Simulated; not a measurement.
# GeCl4 (GeCl4): the cost of one run

Method: DFT PBE+D3(BJ), scalar-relativistic, plane waves, PAW.

## (1) The starting structure

Symmetry: P2_1/c, No. 14, monoclinic system. Conventional cell: a = 9.690 Å, b = 6.451 Å, c = 9.774 Å, α = 90.00°, β = 103.07°, γ = 90.00°. Ge (site symmetry 1) has 4 Cl at 2.09 to 2.10 Å as nearest neighbours. Cl (site symmetry 1) has 1 Ge at 2.10 Å as nearest neighbours. Cl (site symmetry 1) is surrounded by 1 Ge at 2.09 Å.

As a file:

```
Ge Cl
1.0
     9.69000    0.00000    0.00000
     0.00000    6.45100    0.00000
    -2.21114    0.00000    9.52061
Ge Cl
4 16
Direct
  0.25164 0.57350 0.63977
  0.74836 0.07350 0.86023
  0.74836 0.42650 0.36023
  0.25164 0.92650 0.13977
  0.30205 0.42188 0.46770
  0.69795 0.92188 0.03230
  0.69795 0.57812 0.53230
  0.30205 0.07812 0.96770
  0.42835 0.56946 0.80965
  0.57165 0.06946 0.69035
  0.57165 0.43054 0.19035
  0.42835 0.93054 0.30965
  0.08347 0.41974 0.69787
  0.91653 0.91974 0.80213
  0.91653 0.58026 0.30213
  0.08347 0.08026 0.19787
  0.19210 0.87990 0.58530
  0.80790 0.37990 0.91470
  0.80790 0.12010 0.41470
  0.19210 0.62010 0.08530
```

The structure comes from the Crystallography Open Database.

(A quick probe on a coarse mesh, which set the mesh and smearing, is not shown.)

## (3) Coarse relaxation

Contents of input.yaml:

```yaml
crystal:
  lattice:
    - [9.69, 0.0, 0.0]
    - [0.0, 6.451, 0.0]
    - [-2.2111359411, 0.0, 9.5206068005]
  atoms:
    - { symbol: Ge, position: [0.25164, 0.5735, 0.63977] }
    - { symbol: Ge, position: [0.74836, 0.0735, 0.86023] }
    - { symbol: Ge, position: [0.74836, 0.4265, 0.36023] }
    - { symbol: Ge, position: [0.25164, 0.9265, 0.13977] }
    - { symbol: Cl, position: [0.30205, 0.42188, 0.4677] }
    - { symbol: Cl, position: [0.69795, 0.92188, 0.0323] }
    - { symbol: Cl, position: [0.69795, 0.57812, 0.5323] }
    - { symbol: Cl, position: [0.30205, 0.07812, 0.9677] }
    - { symbol: Cl, position: [0.42835, 0.56946, 0.80965] }
    - { symbol: Cl, position: [0.57165, 0.06946, 0.69035] }
    - { symbol: Cl, position: [0.57165, 0.43054, 0.19035] }
    - { symbol: Cl, position: [0.42835, 0.93054, 0.30965] }
    - { symbol: Cl, position: [0.08347, 0.41974, 0.69787] }
    - { symbol: Cl, position: [0.91653, 0.91974, 0.80213] }
    - { symbol: Cl, position: [0.91653, 0.58026, 0.30213] }
    - { symbol: Cl, position: [0.08347, 0.08026, 0.19787] }
    - { symbol: Cl, position: [0.1921, 0.8799, 0.5853] }
    - { symbol: Cl, position: [0.8079, 0.3799, 0.9147] }
    - { symbol: Cl, position: [0.8079, 0.1201, 0.4147] }
    - { symbol: Cl, position: [0.1921, 0.6201, 0.0853] }
basis:
  ecutwfc: 420
kpoints:
  mp_grid: { grid: [2, 4, 2] }
hamiltonian:
  xc: pbe
  dispersion: d3bj
scf:
  occupations: { method: gaussian, width: 0.1 }
output:
  forces: true
  stress: true
  eigenvalues: true
relax:
  adjacent_minimum: "off"
  f_tol: 0.05
  max_steps: 70
  cell: { stress_tol: 0.5 }
```

Started as:

```
$ dft run input.yaml --threads 4 --pin off --max-ram 9216MiB --backend cpu --events-out ev --progress --plain --runs-dir out
```

**Question.** How long does this run take on 4 threads of Intel Xeon 6975P-C (Granite Rapids), shared host, and how much memory does it need?

About 22 s, with a peak of 1.8 GiB.
